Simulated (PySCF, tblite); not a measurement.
**C₂H₈AsOSi radical: geometry, infrared bands and EPR parameters**

Wanted: the infrared bands and EPR parameters of C₂H₈AsOSi radical (`[CH2]C[AsH][SiH2]O`), by calculation.

The runs use tblite 0.8.0 and PySCF 2.14.0, with density-fitted response routines of our own; the level of theory stands in each step. All values are computed, except where a source is named. Atoms are numbered from 0 throughout.

## (1) The starting structure

13 atoms, charge 0, multiplicity 2; geometry from: force field or distance geometry start.

Bonds of the start (Å): C0–C1 1.50, C1–As2 1.95, As2–Si3 2.30, Si3–O4 1.72, C0–H5 1.08, C0–H6 1.11, C1–H7 1.10, C1–H8 1.11, As2–H9 1.54, Si3–H10 1.46, Si3–H11 1.48, O4–H12 0.99.

## (2) Geometry optimisation with GFN2-xTB

What the job is given:

```
{"job": {"kind": "relax", "xc": "GFN2-xTB", "basis": "xTB"}, "charge": 0, "multiplicity": 2}
C      1.816500     0.854900    -0.277200
C      1.472500    -0.593400    -0.494000
As    -0.067500    -0.980900     0.640000
Si    -1.804400     0.507600     0.365600
O     -2.932400    -0.223900    -0.709600
H      2.660300     1.031300     0.379800
H      1.806100     1.448900    -1.210000
H      1.232100    -0.751700    -1.558900
H      2.303500    -1.282800    -0.228000
H      0.247600    -1.362000     2.094600
H     -1.390000     1.767400    -0.255800
H     -2.413200     0.769500     1.688100
H     -2.935600    -1.184500    -0.452200
```

Started as:

```sh
OMP_NUM_THREADS=1 python probes_run.py task.json out
```

The driver reads the jobs from task.json and runs them one after another.

The program printed:

```text
step      E/eV     max force
  0    -447.22906    2.911
  1    -447.56105    2.508
  2    -447.94961    1.965
  3    -448.10093    1.467
  4    -448.28542    0.982
  5    -448.33259    0.744
  6    -448.37843    0.473
  7    -448.40272    0.493
  8    -448.42882    0.449
  9    -448.45260    0.507
 10    -448.47444    0.398
 11    -448.48795    0.324
 12    -448.50339    0.346
 13    -448.52148    0.449
 14    -448.53950    0.542
 15    -448.55755    0.476
 16    -448.57504    0.318
 17    -448.58715    0.289
 18    -448.59375    0.219
 19    -448.59790    0.164
 20    -448.60152    0.180
 21    -448.60608    0.257
 22    -448.61070    0.212
 23    -448.61434    0.227
 24    -448.61677    0.168
 25    -448.61913    0.115
 26    -448.62094    0.111
 27    -448.62216    0.117
 28    -448.62327    0.129
 29    -448.62490    0.140
 30    -448.62706    0.136
 31    -448.62916    0.132
 32    -448.63068    0.096
 33    -448.63169    0.079
 34    -448.63269    0.086
 35    -448.63389    0.104
 36    -448.63488    0.087
 37    -448.63554    0.064
 38    -448.63600    0.056
 39    -448.63647    0.062
 40    -448.63703    0.065
 41    -448.63758    0.070
 42    -448.63803    0.051
 43    -448.63837    0.086
 44    -448.63877    0.062
 45    -448.63922    0.062
 46    -448.63999    0.037
 47    -448.64014    0.037
 48    -448.64038    0.032
 49    -448.64055    0.049
 50    -448.64081    0.053
 51    -448.64099    0.032
 52    -448.64110    0.026
 53    -448.64119    0.025
 54    -448.64130    0.031
 55    -448.64142    0.027
 56    -448.64151    0.023
 57    -448.64157    0.018
 58    -448.64164    0.024
 59    -448.64173    0.025
 60    -448.64184    0.030
 61    -448.64193    0.025
 62    -448.64202    0.026
 63    -448.64210    0.030
 64    -448.64219    0.028
 65    -448.64230    0.029
 66    -448.64240    0.041
 67    -448.64249    0.044
 68    -448.64259    0.036
 69    -448.64270    0.026
 70    -448.64279    0.028
 71    -448.64288    0.036
 72    -448.64299    0.041
 73    -448.64318    0.040
 74    -448.64351    0.054
 75    -448.64397    0.065
 76    -448.64441    0.056
 77    -448.64478    0.046
 78    -448.64509    0.045
 79    -448.64541    0.052
 80    -448.64586    0.060
 81    -448.64635    0.059
 82    -448.64654    0.090
 83    -448.64690    0.103
 84    -448.64728    0.043
 85    -448.64754    0.029
 86    -448.64806    0.030
 87    -448.64823    0.025
 88    -448.64832    0.029
 89    -448.64839    0.025
 90    -448.64848    0.028
 91    -448.64860    0.027
 92    -448.64865    0.022
 93    -448.64869    0.015
 94    -448.64872    0.018
 95    -448.64878    0.026
 96    -448.64884    0.027
 97    -448.64889    0.019
 98    -448.64891    0.012
 99    -448.64892    0.011
100    -448.64894    0.012
101    -448.64897    0.014
102    -448.64901    0.013
103    -448.64904    0.009
```

Relaxation path: (not every step is listed)

```
step  energy from step 0 (eV)  largest force (eV/Å)
   0                   0.0000                2.9113
   1                  -0.3320                2.5083
   2                  -0.7206                1.9652
   3                  -0.8719                1.4667
   4                  -1.0564                0.9820
   5                  -1.1035                0.7442
   6                  -1.1494                0.4733
   7                  -1.1737                0.4929
   8                  -1.1998                0.4487
  17                  -1.3581                0.2888
  26                  -1.3919                0.1114
  35                  -1.4048                0.1036
  44                  -1.4097                0.0624
  53                  -1.4121                0.0247
  62                  -1.4130                0.0258
  71                  -1.4138                0.0361
  80                  -1.4168                0.0602
  89                  -1.4193                0.0247
  98                  -1.4198                0.0121
  99                  -1.4199                0.0112
 100                  -1.4199                0.0122
 101                  -1.4199                0.0144
 102                  -1.4199                0.0135
 103                  -1.4200                0.0093
```

Close pairs (by a distance rule), those that changed most:

```csv
bond,before (Å),after (Å),change (Å)
C1–As2,1.951,2.150,+0.199
C0–C1,1.504,1.416,-0.089
Si3–O4,1.721,1.636,-0.085
O4–H12,0.994,0.953,-0.042
As2–H9,1.536,1.505,-0.032
C0–H6,1.106,1.075,-0.031
C1–H8,1.112,1.090,-0.022
As2–Si3,2.304,2.325,+0.021
```

The next job starts from the end point, and lists it.

## (3) Harmonic vibrations with GFN2-xTB

What the job is given:

```
{"job": {"kind": "ir", "xc": "GFN2-xTB", "basis": "xTB"}, "charge": 0, "multiplicity": 2}
C      1.930848     0.701660    -0.246794
C      1.460949    -0.594185    -0.570000
As    -0.040588    -1.262905     0.816132
Si    -1.652623     0.341390     0.335212
O     -2.695149    -0.283810    -0.759954
H      2.741105     0.833292     0.447378
H      1.397411     1.580254    -0.559963
H      0.919775    -0.660687    -1.513603
H      2.219731    -1.373038    -0.496140
H      0.529667    -0.474390     1.963689
H     -1.239624     1.539965    -0.391801
H     -2.397811     0.739074     1.542260
H     -3.178079    -1.086132    -0.584143
```

The program printed:

```text
mode    cm-1     km/mol
  1      19.5      1.43
  2      64.0      0.86
  3     119.0      1.90
  4     161.9      3.63
  5     193.3      9.87
  6     220.4    117.05
  7     325.7      1.43
  8     349.5      1.15
  9     369.1     10.30
 10     436.9     39.28
 11     595.9     69.01
 12     611.1      6.30
 13     628.5     42.26
 14     666.2      8.36
 15     735.2    214.18
 16     771.2     41.97
 17     786.5    400.99
 18     797.6    338.01
 19     862.9    154.58
 20     954.9      5.21
 21    1056.0     15.13
 22    1196.8     11.48
 23    1205.4      0.97
 24    1397.8      1.33
 25    1457.5      3.56
 26    1903.6    687.66
 27    2146.7    395.75
 28    2255.6    201.30
 29    2949.5     25.10
 30    2957.9     35.58
 31    3109.5     14.97
 32    3145.2     42.33
 33    3674.4     18.40
```

Which atoms move in the most intense modes:

```csv
cm⁻¹,km/mol,atoms
220,117.0,"H12 81 %, O4 11 %"
735,214.2,"H11 49 %, H10 33 %"
786,401.0,"H11 47 %, H10 42 %"
798,338.0,"H12 67 %, O4 17 %, H10 11 %"
863,154.6,"O4 51 %, Si3 37 %, H12 11 %"
1904,687.7,H9 99 %
2147,395.8,H11 96 %
2256,201.3,H10 96 %
```

## (4) EPR parameters: B3LYP/def2-TZVP-core+pcH-1

Settings changed since step 3:

```diff
@@ -1,2 +1,2 @@
-{"job": {"kind": "ir", "xc": "GFN2-xTB", "basis": "xTB"}, "charge": 0, "multiplicity": 2}
+{"job": {"kind": "epr", "basis": "pcH-1"}, "charge": 0, "multiplicity": 2}
 C      1.930848     0.701660    -0.246794
```

With the program's defaults for keys left out, this is: UKS B3LYP, def2-TZVP-core on As, pcH-1 on C H O Si, non-relativistic, mean-field spin-orbit, GIAO.

The program printed:

```text
UKS, coarse grid
  cycle   1  E = -2681.52687358  |g| = 1.47e+00
  cycle   2  E = -2681.22242991  |g| = 1.21e+00
  cycle   3  E = -2681.54831682  |g| = 6.27e-01
  cycle   4  E = -2681.68596560  |g| = 6.62e-02
  cycle   5  E = -2681.68657391  |g| = 2.67e-02
  cycle   6  E = -2681.68687574  |g| = 1.15e-02
  cycle   7  E = -2681.68694637  |g| = 3.13e-03
  cycle   8  E = -2681.68695078  |g| = 1.14e-03
  cycle   9  E = -2681.68695311  |g| = 4.57e-04
UKS, final grid
  cycle   1  E = -2681.68701377  |g| = 4.55e-04
  cycle   2  E = -2681.68701369  |g| = 7.07e-04
  cycle   3  E = -2681.68701387  |g| = 7.22e-05
  cycle   4  E = -2681.68701387  |g| = 3.06e-05
  cycle   5  E = -2681.68701387  |g| = 1.54e-05
E = -2681.68701387 Eh   <S^2> = 0.7600 (exact 0.7500)
g shifts (ppm)      1          2          3
  rmc          -156       -156       -156
  gc             36         -1         50
  oz_so      -15249       -939       4946
  total      -15369      -1096       4840
hyperfine (MHz)  atom isotope    a_iso     a_fc   dipolar eigenvalues
    0   13C      75.12      75.32    -69.92    -68.45    138.36
    1   13C     -38.42     -38.36    -11.61      3.30      8.30
    2  75As     -11.05      -0.72    -99.27    -92.53    191.80
    3  29Si       2.43       2.24     -1.14      0.13      1.02
    4   17O       0.34       0.27     -0.40      0.09      0.31
    5    1H     -52.77     -52.78    -33.14     -0.19     33.33
    6    1H     -53.06     -53.04    -32.99     -0.23     33.22
    7    1H      44.46      44.50     -4.18     -2.50      6.68
    8    1H      29.76      29.81     -4.12     -2.76      6.88
    9    1H      -3.26      -3.40     -6.28      0.69      5.59
   10    1H       3.11       3.11     -2.02     -1.12      3.15
   11    1H       4.44       4.46     -1.24     -0.47      1.71
   12    1H       0.14       0.13     -0.97     -0.51      1.48
```

It took 3.4 min on 1 thread of Arm Neoverse N1, shared host; peak memory 1.1 GiB.

Principal g values 1.98695, 2.00122, 2.00716; g(iso) = 1.99844, against 2.00232 for a free electron.

Mean a(iso) over the nuclei that a row names, and the largest dipolar term of the row (other rows stand at the frozen geometry):

| nuclei | isotope | a(iso) (MHz) | a(iso) (G, at g = 2.0023) | largest dipolar term (MHz) |
| --- | --- | --- | --- | --- |
| C0 | 13C | 75.1 | 26.8 | 138.4 |
| H5, H6 | 1H | -52.9 | -18.9 | 33.3 |
| C1 | 13C | -38.4 | -13.7 | -11.6 |
| H7, H8 | 1H | 37.1 | 13.2 | 6.9 |
| As2 | 75As | -11.1 | -3.9 | 191.8 |
| H10, H11 | 1H | 3.8 | 1.3 | 3.1 |
| H9 | 1H | -3.3 | -1.2 | -6.3 |
| Si3 | 29Si | 2.4 | 0.9 | -1.1 |
| O4 | 17O | 0.3 | 0.1 | -0.4 |
| H12 | 1H | 0.1 | 0.1 | 1.5 |

Mulliken spin populations:

C0 0.90; C1 -0.14; As2 0.28; Si3 0.00; O4 0.00; H5 -0.04; H6 -0.04; H7 0.02; H8 0.01; H9 0.00; H10 0.00; H11 0.00; H12 0.00

In first order the couplings over 0.8 MHz of 1H, 75As give 216 distinct lines over 79.9 G, if the averaged nuclei exchange fast; the same motion can average rows kept apart here too.

The fields below are evaluated on a grid from the run's orbitals.

ELF in a plane through or near 4 of the atoms.

Ten even steps from '0' (0.00) to '9' (1.00):
```
0000000000000000000000000000
0000000000000000000000000000
0000000000000000000000000000
0000000000000000000121000000
0000002210000000012455200000
0000036631110001223677400000
0000289985440003435887200000
0000399997651014311552000000
0000289992551024176121000000
0000147764761145175253200000
0000001258864247302876410000
0000000145526334337777620000
0000002587246222115699950000
0000005898664110002589861000
0000005897331000000267750000
0000003674110000000035510000
0000000110000000000000000000
0000000000000000000000000000
0000000000000000000000000000
0000000000000000000000000000
```
The map spans 11.5 Å across and 8.0 Å up, centred on the molecule. Atoms in the plane (x, y in Å): C1 (-1.5, -0.8), Si3 (1.7, 0.5), H5 (-2.7, 1.0), H12 (3.2, -1.2).

log10 of the density (e/Å³) in the same plane.

Ten even steps from ' ' (-4.0) to '@' (1.7):
```
                                                        
                                  ........              
                ......      ......::::::::....          
          ....::::::::::....::::::--------::::..        
        ..::------------::::::----========--::::..      
      ..::--============------======++++====--::..      
      ..--==++++**++++====--==++++++++++++==--::..      
      ::--==**####****++======++********++==--::..      
      ::--==**########**++==++**##@@%%**++++==--..      
      ::--==++**######**++++++****@@%%****++==--::      
      ..::--==++**####****++++++******####**++==::..    
      ..::--==++**##@@##**++++++++++**######++==--..    
        ::--==++**##%%##**++++++++++****####**==--..    
        ..--==++********++++========++++****++==::..    
        ..::--==++++++++++====------====++++==--::      
        ..::--============------::::----====--::..      
          ..::::----------::::::::....::::::....        
            ....::::::::..........                      
                                                        
                                                        
```
The map spans 11.5 Å across and 8.0 Å up, centred on the molecule. Atoms in the plane (x, y in Å): C1 (-1.5, -0.8), Si3 (1.7, 0.5), H5 (-2.7, 1.0), H12 (3.2, -1.2).

On the surface of density 0.002 e/bohr³ the electrostatic potential runs from -1.38 V near O4 to 2.27 V near H12.

The spin density lies nearest to C0 50 %; As2 21 %; H5, H6 about 8 % each.

## (5) Outcome

| quantity | value |
| --- | --- |
| strongest single infrared mode (GFN2-xTB) | 1904 cm⁻¹, 688 km/mol |
| zero-point energy (GFN2-xTB) | 54.5 kcal/mol |
| g(iso) (B3LYP) | 1.99844 |
| ⟨S²⟩ | 0.760 (exact 0.75) |
| largest a(iso) (averaged by class) | 13C on C0, 75.1 MHz |
| potential on the surface of density 0.002 e/bohr³, 1st and 99th percentile | -1.38 V and 2.27 V |

Relaxing lowered the energy by 1.420 eV in 103 steps; the close pair that moved most is C1–As2, from 1.951 to 2.150 Å. All 33 modes are real, so the xTB geometry is a minimum. The strongest single mode, at 1904 cm⁻¹, moves mainly H9. Unscaled tight-binding wavenumbers are off by several per cent, some by more. Its intensities can rank the bands wrongly. The largest share of the spin, 0.90 e, sits on C0. The isotropic g lies 3.9 ppt below the free-electron value. The hyperfine terms hold no scalar relativity, which the heavier nuclei need. These values are for one conformer; the search (at its own cheap level) found 2 more, at 1.22, 1.48 kcal/mol, and measured spectra average over such forms.
